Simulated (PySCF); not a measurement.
# C2H6AlNO: core binding energies at several levels of theory, part 3 of 4

PySCF 2.14.0. Atoms count from 0. The steps go on from the part before.

### Step 7. Core holes by ΔSCF: HF, X2C

What the job is given:

```
{"job": {"kind": "xps", "xc": "HF"}, "charge": 0, "multiplicity": 1}
C      2.568610     1.063289    -0.437787
N      1.805502     0.214552    -0.317057
Al     0.376502    -1.287577    -0.001604
O     -0.829605    -0.350421     0.798343
C     -1.894364     0.411894     0.359691
H      3.288950     1.862277    -0.548681
H      0.114059    -1.672873    -1.532179
H      1.261496    -2.200674     0.955634
H     -1.672038     1.497710     0.407278
H     -2.788335     0.245077     0.990123
H     -2.192247     0.191891    -0.686527
```

Method: delta-SCF UKS HF, pcX-2 on the ionised atom, pcseg-1 elsewhere, spin-free X2C.

Log:

```text
ground state, core basis on atom 0 (C), 135 functions
  cycle   1  E = -450.80289385  |g| = 6.92e-01
  cycle   2  E = -450.89076422  |g| = 4.72e-01
  cycle   3  E = -450.93300799  |g| = 7.66e-02
  cycle   4  E = -450.93475759  |g| = 3.61e-02
  cycle   5  E = -450.93505026  |g| = 7.86e-03
  cycle   6  E = -450.93507014  |g| = 2.96e-03
  cycle   7  E = -450.93507293  |g| = 7.42e-04
  cycle   8  E = -450.93507311  |g| = 1.88e-04
  E(ground) = -450.93507311 Eh
hole in C 1s of atom 0
  cycle   1  E = -439.55734852  |g| = 1.47e+00
  cycle   2  E = -439.73066560  |g| = 9.86e-01
  cycle   3  E = -440.05228965  |g| = 2.68e-01
  cycle   4  E = -440.08096583  |g| = 7.22e-02
  cycle   5  E = -440.08443837  |g| = 3.24e-02
  cycle   6  E = -440.08731544  |g| = 3.07e-02
  cycle   7  E = -440.08975125  |g| = 3.04e-02
  cycle   8  E = -440.09211079  |g| = 2.99e-02
  cycle   9  E = -440.10147379  |g| = 4.01e-02
  cycle  10  E = -440.10483681  |g| = 6.58e-03
  cycle  11  E = -440.10508915  |g| = 1.43e-03
  cycle  12  E = -440.10508447  |g| = 1.58e-03
  cycle  13  E = -440.10509649  |g| = 3.25e-04
  E(ion) = -440.10509649 Eh   <S^2> = 1.3864   hole on atom = 1.000   binding energy = 294.699 eV
ground state, core basis on atom 1 (N), 135 functions
  cycle   1  E = -450.94543654  |g| = 3.33e-02
  cycle   2  E = -450.94554574  |g| = 1.46e-02
  cycle   3  E = -450.94558031  |g| = 7.39e-03
  cycle   4  E = -450.94559142  |g| = 3.64e-04
  E(ground) = -450.94559142 Eh
hole in N 1s of atom 1
  cycle   1  E = -435.27057497  |g| = 1.83e+00
  cycle   2  E = -435.54611170  |g| = 1.18e+00
  cycle   3  E = -435.93326888  |g| = 2.14e-01
  cycle   4  E = -435.95023657  |g| = 4.73e-02
  cycle   5  E = -435.95201942  |g| = 2.63e-02
  cycle   6  E = -435.95424454  |g| = 2.08e-02
  cycle   7  E = -435.95696350  |g| = 1.46e-02
  cycle   8  E = -435.95808331  |g| = 8.41e-03
  cycle   9  E = -435.95819058  |g| = 1.56e-03
  cycle  10  E = -435.95819524  |g| = 7.63e-04
  cycle  11  E = -435.95819653  |g| = 3.85e-04
  E(ion) = -435.95819653 Eh   <S^2> = 0.9861   hole on atom = 1.000   binding energy = 407.828 eV
ground state, core basis on atom 2 (Al), 146 functions
  cycle   1  E = -450.98022734  |g| = 6.96e-02
  cycle   2  E = -450.98054632  |g| = 1.81e-02
  cycle   3  E = -450.98058090  |g| = 1.31e-02
  cycle   4  E = -450.98061701  |g| = 1.03e-03
  cycle   5  E = -450.98061738  |g| = 2.82e-04
  E(ground) = -450.98061738 Eh
hole in Al 1s of atom 2
  cycle   1  E = -392.43071071  |g| = 3.96e+00
  cycle   2  E = -393.33368479  |g| = 9.48e-01
  cycle   3  E = -393.40815048  |g| = 1.02e-01
  cycle   4  E = -393.41008429  |g| = 6.59e-02
  cycle   5  E = -393.41184229  |g| = 6.70e-03
  cycle   6  E = -393.41187280  |g| = 3.23e-03
  cycle   7  E = -393.41188183  |g| = 1.49e-03
  cycle   8  E = -393.41188580  |g| = 8.30e-04
  cycle   9  E = -393.41188758  |g| = 3.29e-04
  E(ion) = -393.41188758 Eh   <S^2> = 0.7538   hole on atom = 1.000   binding energy = 1566.525 eV
hole in Al 2p of atom 2
  cycle   1  E = -447.82310147  |g| = 1.06e+00
  cycle   2  E = -448.06529393  |g| = 3.34e-01
  cycle   3  E = -448.08210146  |g| = 6.86e-02
  cycle   4  E = -448.08359610  |g| = 3.41e-02
  cycle   5  E = -448.08409769  |g| = 4.44e-03
  cycle   6  E = -448.08411859  |g| = 2.34e-03
  cycle   7  E = -448.08412565  |g| = 1.29e-03
  cycle   8  E = -448.08412896  |g| = 7.61e-04
  cycle   9  E = -448.08413054  |g| = 5.04e-04
  cycle  10  E = -448.08413150  |g| = 4.19e-04
  E(ion) = -448.08413150 Eh   <S^2> = 0.7535   hole on atom = 1.003   binding energy = 78.817 eV
  2p3/2 = 78.643 eV   2p1/2 = 79.045 eV
ground state, core basis on atom 3 (O), 135 functions
  cycle   1  E = -450.96440083  |g| = 3.63e-02
  cycle   2  E = -450.96451641  |g| = 7.59e-03
  cycle   3  E = -450.96452369  |g| = 4.78e-03
  cycle   4  E = -450.96452769  |g| = 5.03e-04
  cycle   5  E = -450.96452776  |g| = 2.76e-04
  E(ground) = -450.96452776 Eh
hole in O 1s of atom 3
  cycle   1  E = -430.46186135  |g| = 2.21e+00
  cycle   2  E = -430.99281465  |g| = 1.16e+00
  cycle   3  E = -431.27724424  |g| = 1.02e-01
  cycle   4  E = -431.28013969  |g| = 2.41e-02
  cycle   5  E = -431.28045757  |g| = 1.50e-02
  cycle   6  E = -431.28062197  |g| = 6.51e-03
  cycle   7  E = -431.28066306  |g| = 1.96e-03
  cycle   8  E = -431.28066726  |g| = 5.90e-04
  cycle   9  E = -431.28066767  |g| = 1.97e-04
  E(ion) = -431.28066767 Eh   <S^2> = 0.7682   hole on atom = 1.000   binding energy = 535.625 eV
ground state, core basis on atom 4 (C), 135 functions
  cycle   1  E = -450.93079484  |g| = 4.36e-02
  cycle   2  E = -450.93098321  |g| = 2.62e-02
  cycle   3  E = -450.93110199  |g| = 2.93e-03
  cycle   4  E = -450.93110431  |g| = 5.53e-04
  cycle   5  E = -450.93110447  |g| = 2.38e-04
  E(ground) = -450.93110447 Eh
hole in C 1s of atom 4
  cycle   1  E = -439.67771785  |g| = 1.48e+00
  cycle   2  E = -440.03136229  |g| = 7.58e-01
  cycle   3  E = -440.21170427  |g| = 1.18e-01
  cycle   4  E = -440.21709151  |g| = 3.66e-02
  cycle   5  E = -440.21787600  |g| = 1.83e-02
  cycle   6  E = -440.21846590  |g| = 1.08e-02
  cycle   7  E = -440.21880729  |g| = 3.16e-03
  cycle   8  E = -440.21883326  |g| = 9.32e-04
  cycle   9  E = -440.21883439  |g| = 5.47e-04
  cycle  10  E = -440.21883466  |g| = 2.40e-04
  E(ion) = -440.21883466 Eh   <S^2> = 0.7942   hole on atom = 1.000   binding energy = 291.496 eV
```

Run time: 23 s. Hardware: 1 thread of Arm Neoverse V1, shared host; peak memory 0.53 GiB.

Binding energies by hole, beside the orbital energy of the ground state; the difference holds orbital relaxation and, for a density functional, its self-interaction error:

| hole | stands for | environment | ΔSCF (eV; 2p as the shell's mean) | −ε (eV) | ⟨S²⟩ |
| --- | --- | --- | --- | --- | --- |
| C1s on C0 | C0 | nitrilium-type carbon | 294.70 (doubtful) | 309.6 | 1.386 |
| N1s on N1 | N1 | donor nitrogen of a Lewis adduct | 407.83 (doubtful) | 426.5 | 0.986 |
| Al1s on Al2 | Al2 | aluminium bonded to N, O, 2 H | 1566.52 | 1593.2 | 0.754 |
| Al2p on Al2 | Al2 | aluminium bonded to N, O, 2 H | 78.78 | 85.9 | 0.754 |
| O1s on O3 | O3 | oxygen bonded to C, Al | 535.63 | 557.9 | 0.768 |
| C1s on C4 | C4 | methyl carbon bonded to O | 291.50 | 306.2 | 0.794 |

Doubtful: the ion did not converge, its hole moved, or its ⟨S²⟩ is well above 0.75.

With the spin-orbit splitting: Al2 2p3/2 78.64, 2p1/2 79.04 eV. The table gives each 2p level as the mean over the whole 2p shell (two parts 2p3/2, one part 2p1/2), which differs a little from the single hole in the log.

### Step 8. Core holes by ΔSCF: SCAN, X2C

Same as in step 7 but for these lines:

```diff
@@ -1,2 +1,2 @@
-{"job": {"kind": "xps", "xc": "HF"}, "charge": 0, "multiplicity": 1}
+{"job": {"kind": "xps", "basis": "pcX-1"}, "charge": 0, "multiplicity": 1}
 C      2.568610     1.063289    -0.437787
```

With the program's defaults for keys left out, this is: delta-SCF UKS SCAN, pcX-1 on the ionised atom, pcseg-1 elsewhere, spin-free X2C.

Log:

```text
ground state, core basis on atom 0 (C), 114 functions
  cycle   1  E = -452.43587445  |g| = 7.74e-01
  cycle   2  E = -446.49680272  |g| = 3.48e+00
  cycle   3  E = -452.43899330  |g| = 7.22e-01
  cycle   4  E = -452.51290728  |g| = 4.94e-01
  cycle   5  E = -452.56719088  |g| = 1.34e-01
  cycle   6  E = -452.57078936  |g| = 2.25e-02
  cycle   7  E = -452.57090621  |g| = 8.60e-03
  cycle   8  E = -452.57092287  |g| = 3.50e-03
  cycle   9  E = -452.57092805  |g| = 5.38e-04
  cycle  10  E = -452.57092676  |g| = 1.35e-04
  E(ground) = -452.61329929 Eh
hole in C 1s of atom 0
  cycle   1  E = -441.20171387  |g| = 1.49e+00
  cycle   2  E = -432.29342128  |g| = 3.15e+00
  cycle   3  E = -441.03731654  |g| = 1.20e+00
  cycle   4  E = -441.45753508  |g| = 7.68e-01
  cycle   5  E = -437.91315969  |g| = 2.09e+00
  cycle   6  E = -441.56345837  |g| = 5.62e-01
  cycle   7  E = -440.65755123  |g| = 1.23e+00
  cycle   8  E = -441.00112858  |g| = 1.02e+00
  cycle   9  E = -441.17658137  |g| = 8.72e-01
  cycle  10  E = -441.69991245  |g| = 3.47e-01
  cycle  11  E = -441.60269624  |g| = 4.74e-01
  cycle  12  E = -441.56492578  |g| = 5.23e-01
  cycle  13  E = -441.76192193  |g| = 1.41e-01
  cycle  14  E = -441.77347325  |g| = 7.62e-02
  cycle  15  E = -441.77815732  |g| = 1.60e-02
  cycle  16  E = -441.77798359  |g| = 2.26e-02
  cycle  17  E = -441.77839448  |g| = 8.23e-03
  cycle  18  E = -441.77844950  |g| = 5.26e-03
  cycle  19  E = -441.77847148  |g| = 1.25e-03
  cycle  20  E = -441.77847384  |g| = 7.23e-04
  cycle  21  E = -441.77847424  |g| = 4.12e-04
  E(ion) = -441.81950381 Eh   <S^2> = 1.1381   hole on atom = 1.000   binding energy = 293.714 eV
ground state, core basis on atom 1 (N), 114 functions
  cycle   1  E = -452.57406430  |g| = 7.79e-02
  cycle   2  E = -452.56458103  |g| = 2.21e-01
  cycle   3  E = -452.57523896  |g| = 8.63e-03
  cycle   4  E = -452.57525337  |g| = 3.07e-03
  cycle   5  E = -452.57525852  |g| = 1.04e-03
  cycle   6  E = -452.57525891  |g| = 4.11e-04
  E(ground) = -452.61443181 Eh
hole in N 1s of atom 1
  cycle   1  E = -436.89419864  |g| = 1.84e+00
  cycle   2  E = -431.60131205  |g| = 2.84e+00
  cycle   3  E = -436.49895974  |g| = 1.43e+00
  cycle   4  E = -437.44628247  |g| = 5.16e-01
  cycle   5  E = -434.84345126  |g| = 1.76e+00
  cycle   6  E = -437.54492974  |g| = 3.07e-01
  cycle   7  E = -433.70525351  |g| = 1.87e+00
  cycle   8  E = -433.62873805  |g| = 1.87e+00
  cycle   9  E = -433.87179987  |g| = 1.87e+00
  cycle  10  E = -433.87620775  |g| = 1.89e+00
  cycle  11  E = -433.82150123  |g| = 1.89e+00
  cycle  12  E = -433.81973132  |g| = 1.88e+00
  cycle  13  E = -433.88465421  |g| = 1.89e+00
  cycle  14  E = -435.59702890  |g| = 1.73e+00
  cycle  15  E = -437.18923630  |g| = 7.60e-01
  cycle  16  E = -437.58137651  |g| = 1.97e-01
  cycle  17  E = -437.15038032  |g| = 6.44e-01
  cycle  18  E = -437.56741735  |g| = 1.82e-01
  cycle  19  E = -437.57302779  |g| = 1.94e-01
  cycle  20  E = -437.58105048  |g| = 1.60e-01
  cycle  21  E = -437.60065863  |g| = 4.61e-02
  cycle  22  E = -437.60229986  |g| = 1.59e-02
  cycle  23  E = -437.60180121  |g| = 3.33e-02
  cycle  24  E = -437.60127614  |g| = 4.26e-02
  cycle  25  E = -437.60112928  |g| = 4.36e-02
  cycle  26  E = -437.60148030  |g| = 3.84e-02
  cycle  27  E = -437.60253709  |g| = 2.22e-02
  cycle  28  E = -437.60243164  |g| = 2.89e-02
  cycle  29  E = -437.60276518  |g| = 2.34e-02
  cycle  30  E = -437.60332895  |g| = 9.48e-03
  cycle  31  E = -437.60317716  |g| = 1.91e-02
  cycle  32  E = -437.60346642  |g| = 5.53e-03
  cycle  33  E = -437.60335125  |g| = 1.42e-02
  cycle  34  E = -437.60353479  |g| = 4.18e-03
  cycle  35  E = -437.60355445  |g| = 1.52e-03
  cycle  36  E = -437.60355055  |g| = 3.38e-03
  cycle  37  E = -437.60356393  |g| = 1.52e-03
  cycle  38  E = -437.60357325  |g| = 1.36e-03
  cycle  39  E = -437.60357289  |g| = 1.69e-03
  cycle  40  E = -437.60357517  |g| = 7.94e-04
  cycle  41  E = -437.60357336  |g| = 1.73e-03
  cycle  42  E = -437.60357690  |g| = 3.54e-04
  E(ion) = -437.64302421 Eh   <S^2> = 1.1883   hole on atom = 1.000   binding energy = 407.393 eV
ground state, core basis on atom 2 (Al), 126 functions
  cycle   1  E = -452.64919587  |g| = 1.61e-01
  cycle   2  E = -452.64612829  |g| = 1.32e-01
  cycle   3  E = -452.64359507  |g| = 1.64e-01
  cycle   4  E = -452.64978409  |g| = 1.23e-02
  cycle   5  E = -452.64979907  |g| = 2.59e-03
  cycle   6  E = -452.64980127  |g| = 6.81e-04
  cycle   7  E = -452.64980142  |g| = 2.76e-04
  E(ground) = -452.65340204 Eh
hole in Al 1s of atom 2
  cycle   1  E = -394.09824714  |g| = 3.97e+00
  cycle   2  E = -394.39346056  |g| = 1.93e+00
  cycle   3  E = -394.60408053  |g| = 1.01e+00
  cycle   4  E = -394.92254739  |g| = 6.09e-01
  cycle   5  E = -395.06953293  |g| = 2.21e-01
  cycle   6  E = -395.08773051  |g| = 8.31e-02
  cycle   7  E = -395.09070055  |g| = 1.95e-02
  cycle   8  E = -395.09086535  |g| = 5.22e-03
  cycle   9  E = -395.09087999  |g| = 1.30e-03
  cycle  10  E = -395.09088055  |g| = 4.06e-04
  E(ion) = -395.09860490 Eh   <S^2> = 0.7520   hole on atom = 1.000   binding energy = 1566.146 eV
hole in Al 2p of atom 2
  cycle   1  E = -449.43461739  |g| = 1.07e+00
  cycle   2  E = -449.42974429  |g| = 8.98e-01
  cycle   3  E = -449.56505932  |g| = 5.55e-01
  cycle   4  E = -449.69520001  |g| = 1.41e-01
  cycle   5  E = -449.70049329  |g| = 9.80e-02
  cycle   6  E = -449.70420670  |g| = 2.67e-02
  cycle   7  E = -449.70453657  |g| = 6.60e-03
  cycle   8  E = -449.70455336  |g| = 2.07e-03
  cycle   9  E = -449.70455634  |g| = 4.54e-04
  E(ion) = -449.71550779 Eh   <S^2> = 0.7514   hole on atom = 1.003   binding energy = 79.944 eV
  2p3/2 = 79.556 eV   2p1/2 = 80.070 eV
ground state, core basis on atom 3 (O), 114 functions
  cycle   1  E = -452.57450078  |g| = 3.21e-02
  cycle   2  E = -452.57425054  |g| = 4.47e-02
  cycle   3  E = -452.57459188  |g| = 1.34e-02
  cycle   4  E = -452.57460431  |g| = 9.39e-03
  cycle   5  E = -452.57462420  |g| = 1.70e-03
  cycle   6  E = -452.57462509  |g| = 1.85e-04
  E(ground) = -452.61179473 Eh
hole in O 1s of atom 3
  cycle   1  E = -432.03889630  |g| = 2.22e+00
  cycle   2  E = -431.65300637  |g| = 2.14e+00
  cycle   3  E = -432.79781851  |g| = 4.19e-01
  cycle   4  E = -432.77748300  |g| = 4.05e-01
  cycle   5  E = -432.85226215  |g| = 6.28e-02
  cycle   6  E = -432.85385527  |g| = 1.26e-02
  cycle   7  E = -432.85391579  |g| = 5.02e-03
  cycle   8  E = -432.85392812  |g| = 1.07e-03
  cycle   9  E = -432.85392884  |g| = 3.01e-04
  E(ion) = -432.89350061 Eh   <S^2> = 0.7610   hole on atom = 1.000   binding energy = 536.562 eV
ground state, core basis on atom 4 (C), 114 functions
  cycle   1  E = -452.57109275  |g| = 4.16e-02
  cycle   2  E = -452.57047815  |g| = 6.63e-02
  cycle   3  E = -452.57142028  |g| = 9.98e-03
  cycle   4  E = -452.57142934  |g| = 6.85e-03
  cycle   5  E = -452.57143742  |g| = 3.79e-03
  cycle   6  E = -452.57143920  |g| = 1.87e-04
  E(ground) = -452.61156725 Eh
hole in C 1s of atom 4
  cycle   1  E = -441.31061810  |g| = 1.49e+00
  cycle   2  E = -439.35168244  |g| = 2.30e+00
  cycle   3  E = -441.66420435  |g| = 6.40e-01
  cycle   4  E = -441.78551277  |g| = 4.36e-01
  cycle   5  E = -441.85198072  |g| = 9.85e-02
  cycle   6  E = -441.85466275  |g| = 5.24e-02
  cycle   7  E = -441.85571010  |g| = 2.10e-02
  cycle   8  E = -441.85592313  |g| = 3.34e-03
  cycle   9  E = -441.85593423  |g| = 1.36e-03
  cycle  10  E = -441.85593602  |g| = 6.41e-04
  cycle  11  E = -441.85593608  |g| = 1.43e-04
  E(ion) = -441.89534483 Eh   <S^2> = 0.7705   hole on atom = 1.000   binding energy = 291.603 eV
```

Run time: 34 s. Hardware: 1 thread of Arm Neoverse V1, shared host; peak memory 0.53 GiB.

The holes in one table. −ε is the ground-state orbital energy:

| hole | stands for | environment | ΔSCF (eV; 2p as the shell's mean) | −ε (eV) | ⟨S²⟩ |
| --- | --- | --- | --- | --- | --- |
| C1s on C0 | C0 | nitrilium-type carbon | 293.71 (doubtful) | 277.0 | 1.138 |
| N1s on N1 | N1 | donor nitrogen of a Lewis adduct | 407.39 (doubtful) | 388.5 | 1.188 |
| Al1s on Al2 | Al2 | aluminium bonded to N, O, 2 H | 1566.15 | 1517.2 | 0.752 |
| Al2p on Al2 | Al2 | aluminium bonded to N, O, 2 H | 79.73 | 69.8 | 0.751 |
| O1s on O3 | O3 | oxygen bonded to C, Al | 536.56 | 514.8 | 0.761 |
| C1s on C4 | C4 | methyl carbon bonded to O | 291.60 | 274.1 | 0.771 |

Doubtful: the ion did not converge, its hole moved, or its ⟨S²⟩ is well above 0.75.

With the spin-orbit splitting: Al2 2p3/2 79.56, 2p1/2 80.07 eV. The table gives each 2p level as the mean over the whole 2p shell (two parts 2p3/2, one part 2p1/2), which differs a little from the single hole in the log.

(Continued in part 4 of 4.)
